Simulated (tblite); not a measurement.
Ba2ZnTe3: GFN2-xTB, run from Python

These are simulated results from tblite 0.8.0, not measurements. The cell was built from a prototype and was relaxed with r2SCAN in plane waves (unnamed code). It may be hypothetical. All runs are without spin polarisation.

It is tetragonal, I4/mmm (No. 139); conventional cell a = 4.911 Å, c = 19.103 Å, 38.39 Å³ an atom. Ba is surrounded by 6 Te at 3.17–3.62 Å; Te is surrounded by 1 Zn at 2.76 Å and 5 Ba at 3.50–3.62 Å; Te is surrounded by 2 Ba at 3.17 Å and 4 Zn at 3.47 Å; Zn is surrounded by 6 Te at 2.76–3.47 Å.

tblite solves periodic systems at the zone centre alone, so the script builds a cluster of 2×2×1 conventional cells (48 atoms), which folds in a coarse mesh of k points.

run.py reads:

```python
import json
from ase import Atoms
from ase.build import make_supercell
from ase.units import Bohr, GPa, Hartree
from tblite.interface import Calculator

atoms = Atoms(['Ba', 'Te', 'Ba', 'Te', 'Zn', 'Te'],
              cell=[[-2.45545355, 2.45545355, 9.55140953], [2.45545355, -2.45545355, 9.55140953], [2.45545355, 2.45545355, -9.55140953]],
              scaled_positions=[[0.834004654, 0.834004654, 0.0], [0.644253385, 0.644253385, 0.0], [0.165995346, 0.165995346, 0.0], [0.0, 0.0, 0.0], [0.5, 0.5, 0.0], [0.355746615, 0.355746615, 0.0]],
              pbc=True)
cluster = make_supercell(atoms, [[0, 2, 2], [2, 0, 2], [1, 1, 0]])
calc = Calculator('GFN2-xTB', cluster.numbers, cluster.positions / Bohr, lattice=cluster.cell[:] / Bohr, periodic=cluster.pbc)
calc.set('temperature', 0.02 / Hartree)
calc.set('max-iter', 150)
res = calc.singlepoint()
levels = res.get('orbital-energies') * Hartree
nv = round(res.get('orbital-occupations').sum() / 2)
cells = len(cluster) // len(atoms)
out = {'energy_per_cell': res.get('energy') * Hartree / cells, 'homo': levels[nv - 1], 'lumo': levels[nv],
       'stress': (-res.get('virial') * Hartree / cluster.get_volume() / GPa).tolist(), 'charges': res.get('charges')[:len(atoms)].tolist(), 'electrons': 2 * nv / cells}
json.dump(out, open('results.json', 'w'))
for key, value in out.items():
    print(key, value)
```

Command: `python run.py`. It took 9.4 s on 1 thread of Arm Neoverse V1 (shared host), peak memory 0.11 GiB.

What it printed:

```
------------------------------------------------------------
  cycle        total energy    energy error   density error
------------------------------------------------------------
      1     -69.01252487354  -6.9127013E+01   4.6546174E-01
      2      67.11365153922   1.3612618E+02   1.1054357E+00
      3     -82.70734368383  -1.4982100E+02   5.3960461E-01
      4     -87.10466626934  -4.3973226E+00   2.2711944E-01
      5     -85.07111146018   2.0335548E+00   2.8270004E-01
      6     -85.49279169262  -4.2168023E-01   2.2486649E-01
      7     -83.61055645541   1.8822352E+00   3.2932825E-01
      8     -85.86112938400  -2.2505729E+00   2.2891258E-01
      9     -87.30553567338  -1.4444063E+00   1.5097211E-01
     10     -87.20775121118   9.7784462E-02   1.5099184E-01
     11     -87.20284784859   4.9033626E-03   1.5285026E-01
     12     -83.59770172655   3.6051461E+00   2.3845990E-01
     13     -86.71666963207  -3.1189679E+00   1.8164631E-01
     14     -86.38410814132   3.3256149E-01   2.0477102E-01
     15     -85.88331938710   5.0078875E-01   2.3113493E-01
     16     -85.96383787246  -8.0518485E-02   2.3351901E-01
     17     -85.88116769044   8.2670182E-02   2.8761813E-01
     18     -85.52201410839   3.5915358E-01   5.3821041E-01
     19     -85.47092556764   5.1088541E-02   6.5392343E-01
     20     -85.48007500074  -9.1494331E-03   6.3952357E-01
     21     -85.81593814054  -3.3586314E-01   4.9897920E-01
     22     -85.96220308934  -1.4626495E-01   4.5316328E-01
     23     -85.80153833224   1.6066476E-01   4.5507279E-01
     24     -85.86285775665  -6.1319424E-02   4.8060141E-01
     25     -85.74720141517   1.1565634E-01   4.8141554E-01
     26     -85.56205884125   1.8514257E-01   4.8737405E-01
     27     -85.54746589487   1.4592946E-02   4.8673143E-01
     28     -85.53475717702   1.2708718E-02   4.8693271E-01
     29     -85.67359020484  -1.3883303E-01   4.7388904E-01
     30     -86.08750966755  -4.1391946E-01   4.6474918E-01
     31     -86.97126061560  -8.8375095E-01   5.2971259E-01
     32     -86.91077475265   6.0485863E-02   5.6354544E-01
     33     -87.17467267335  -2.6389792E-01   5.8276997E-01
     34     -87.28895028527  -1.1427761E-01   5.9325023E-01
     35     -86.79262583577   4.9632445E-01   7.2498704E-01
     36     -87.32240191257  -5.2977608E-01   6.5121525E-01
     37     -87.21527869063   1.0712322E-01   7.2663116E-01
     38     -87.19921260169   1.6066089E-02   7.6133525E-01
     39     -87.20985935058  -1.0646749E-02   7.4457931E-01
     40     -86.86912932376   3.4073003E-01   8.7280669E-01
     41     -86.70853270550   1.6059662E-01   8.6906071E-01
     42     -86.73727011429  -2.8737409E-02   8.6617466E-01
     43     -86.71852506255   1.8745052E-02   8.5905796E-01
     44     -86.53067600679   1.8784906E-01   8.5158948E-01
     45     -86.12762034981   4.0305566E-01   8.4393517E-01
     46     -85.35655026789   7.7107008E-01   8.0621825E-01
     47     -85.59355282952  -2.3700256E-01   8.1461507E-01
     48     -84.55410699903   1.0394458E+00   6.5748292E-01
     49     -84.62199405633  -6.7887057E-02   6.6866812E-01
     50     -84.85987532987  -2.3788127E-01   6.8627544E-01
[... 5 lines left out ...]
     56     -85.39466097455   1.1642900E+00   6.2852381E-01
     57     -85.54467958939  -1.5001861E-01   5.6994868E-01
     58     -85.18782886228   3.5685073E-01   5.1570448E-01
     59     -85.03468159598   1.5314727E-01   5.1311089E-01
     60     -85.08658184479  -5.1900249E-02   5.0833369E-01
     61     -85.30446058057  -2.1787874E-01   5.0863913E-01
     62     -85.22418315749   8.0277423E-02   5.0593721E-01
     63     -84.64648143911   5.7770172E-01   5.1042107E-01
     64     -84.35612618182   2.9035526E-01   5.1253730E-01
     65     -84.42463829372  -6.8512112E-02   5.1251031E-01
     66     -83.98264310715   4.4199519E-01   5.3352359E-01
     67     -84.44997046520  -4.6732736E-01   5.1444546E-01
     68     -84.58332091813  -1.3335045E-01   5.0891008E-01
     69     -84.09558708566   4.8773383E-01   4.9644682E-01
     70     -83.94418944749   1.5139764E-01   4.9832720E-01
     71     -83.73054745538   2.1364199E-01   4.8544524E-01
     72     -83.91069435741  -1.8014690E-01   4.5744921E-01
     73     -83.75865737235   1.5203699E-01   4.6043971E-01
     74     -83.74380282875   1.4854544E-02   4.6130893E-01
     75     -83.80585800199  -6.2055173E-02   4.5423975E-01
     76     -85.50440169489  -1.6985437E+00   4.1860903E-01
     77     -85.83826909720  -3.3386740E-01   4.3322131E-01
     78     -85.61737665299   2.2089244E-01   4.0680281E-01
     79     -85.64335405885  -2.5977406E-02   4.0111891E-01
     80     -86.05524378865  -4.1188973E-01   4.3463957E-01
     81     -86.23498973749  -1.7974595E-01   4.2600422E-01
     82     -86.23754672134  -2.5569838E-03   4.1156756E-01
     83     -86.24936476233  -1.1818041E-02   4.0850932E-01
     84     -86.31934070862  -6.9975946E-02   4.0873665E-01
     85     -86.45152945105  -1.3218874E-01   4.0556810E-01
     86     -86.18721594802   2.6431350E-01   3.9034343E-01
     87     -86.15272130195   3.4494646E-02   3.8699530E-01
     88     -85.97260123797   1.8012006E-01   3.7079597E-01
     89     -85.94267793298   2.9923305E-02   3.6584603E-01
     90     -86.06330514446  -1.2062721E-01   3.7453758E-01
     91     -86.12863156912  -6.5326425E-02   3.8079385E-01
     92     -86.00578941888   1.2284215E-01   3.5345936E-01
     93     -86.03349043734  -2.7701018E-02   3.5472499E-01
     94     -86.03726149688  -3.7710595E-03   3.5590967E-01
     95     -86.22690001746  -1.8963852E-01   3.6252497E-01
     96     -86.52248307397  -2.9558306E-01   3.6102402E-01
     97     -86.62305453198  -1.0057146E-01   3.7456551E-01
     98     -86.80887635165  -1.8582182E-01   3.7979999E-01
     99     -86.77734276166   3.1533590E-02   3.6650740E-01
    100     -86.76531453003   1.2028232E-02   3.6603320E-01
    101     -86.58939939695   1.7591513E-01   3.4456244E-01
    102     -86.60786518205  -1.8465785E-02   3.4502325E-01
    103     -86.59754921355   1.0315969E-02   3.4475237E-01
    104     -86.44219434853   1.5535487E-01   3.3430013E-01
    105     -86.44630014150  -4.1057930E-03   3.3207706E-01
    106     -86.33068410668   1.1561603E-01   3.2055609E-01
    107     -86.45320482446  -1.2252072E-01   3.2330828E-01
    108     -86.52762605739  -7.4421233E-02   3.1828391E-01
    109     -86.51417015901   1.3455898E-02   3.1486993E-01
    110     -86.51353191702   6.3824200E-04   3.1410337E-01
    111     -86.50248874764   1.1043169E-02   3.1306722E-01
    112     -86.55150323954  -4.9014492E-02   3.0676880E-01
    113     -86.57413871816  -2.2635479E-02   3.0855622E-01
    114     -86.66498224524  -9.0843527E-02   2.8726259E-01
    115     -86.72095339674  -5.5971151E-02   2.9037943E-01
    116     -86.76503785551  -4.4084459E-02   2.8429093E-01
    117     -86.70657469531   5.8463160E-02   2.8147672E-01
    118     -86.60514636842   1.0142833E-01   2.8030689E-01
    119     -86.12708348543   4.7806288E-01   2.6084384E-01
    120     -86.13607128182  -8.9877964E-03   2.6106642E-01
    121     -86.06569911270   7.0372169E-02   2.5584332E-01
    122     -86.22152786950  -1.5582876E-01   2.6896248E-01
    123     -86.16947688192   5.2050988E-02   2.6616527E-01
    124     -86.09444615139   7.5030731E-02   2.6714513E-01
    125     -86.09345875160   9.8739979E-04   2.6643217E-01
    126     -86.18940482751  -9.5946076E-02   2.6101094E-01
    127     -86.36192480640  -1.7251998E-01   2.6018449E-01
    128     -86.36073403472   1.1907717E-03   2.5358460E-01
    129     -86.38735650284  -2.6622468E-02   2.5494685E-01
    130     -86.37974992090   7.6065819E-03   2.5496992E-01
    131     -86.14748075601   2.3226916E-01   2.5070916E-01
    132     -86.24077451397  -9.3293758E-02   2.5336509E-01
    133     -86.03074213620   2.1003238E-01   2.5062166E-01
    134     -85.76682900425   2.6391313E-01   2.4807309E-01
    135     -85.75570094036   1.1128064E-02   2.4680853E-01
    136     -85.76068224792  -4.9813076E-03   2.4683028E-01
    137     -85.73558683727   2.5095411E-02   2.4588139E-01
    138     -85.77460442582  -3.9017589E-02   2.4289069E-01
    139     -85.77705817113  -2.4537453E-03   2.4363182E-01
    140     -86.13726643946  -3.6020827E-01   2.6490899E-01
    141     -85.99567010207   1.4159634E-01   2.7744689E-01
    142     -85.99772202104  -2.0519190E-03   2.7540279E-01
    143     -85.60064707680   3.9707494E-01   2.8310152E-01
    144     -86.15304989649  -5.5240282E-01   3.0625391E-01
    145     -85.56741362705   5.8563627E-01   2.9954933E-01
    146     -86.07414453306  -5.0673091E-01   3.1370820E-01
    147     -85.92216847539   1.5197606E-01   3.1707779E-01
    148     -86.06020695630  -1.3803848E-01   3.4172469E-01
    149     -86.15705567640  -9.6848720E-02   3.4942847E-01
    150     -86.11641293310   4.0642743E-02   3.4916637E-01
------------------------------------------------------------

 total:                                   8.598 sec
tblite.exceptions.TBLiteRuntimeError: SCF not converged in 150 cycles
```

The self-consistent cycle didn't converge within its limit, so this run gives no property of the crystal.

xTB was fitted mostly to molecules, and a small cluster samples few k points, so gaps, pressures and kinks along a curve can be far from a solid's.

No spin-orbit coupling is included; it can move band edges with weight on the heavy atoms by tenths of an eV.
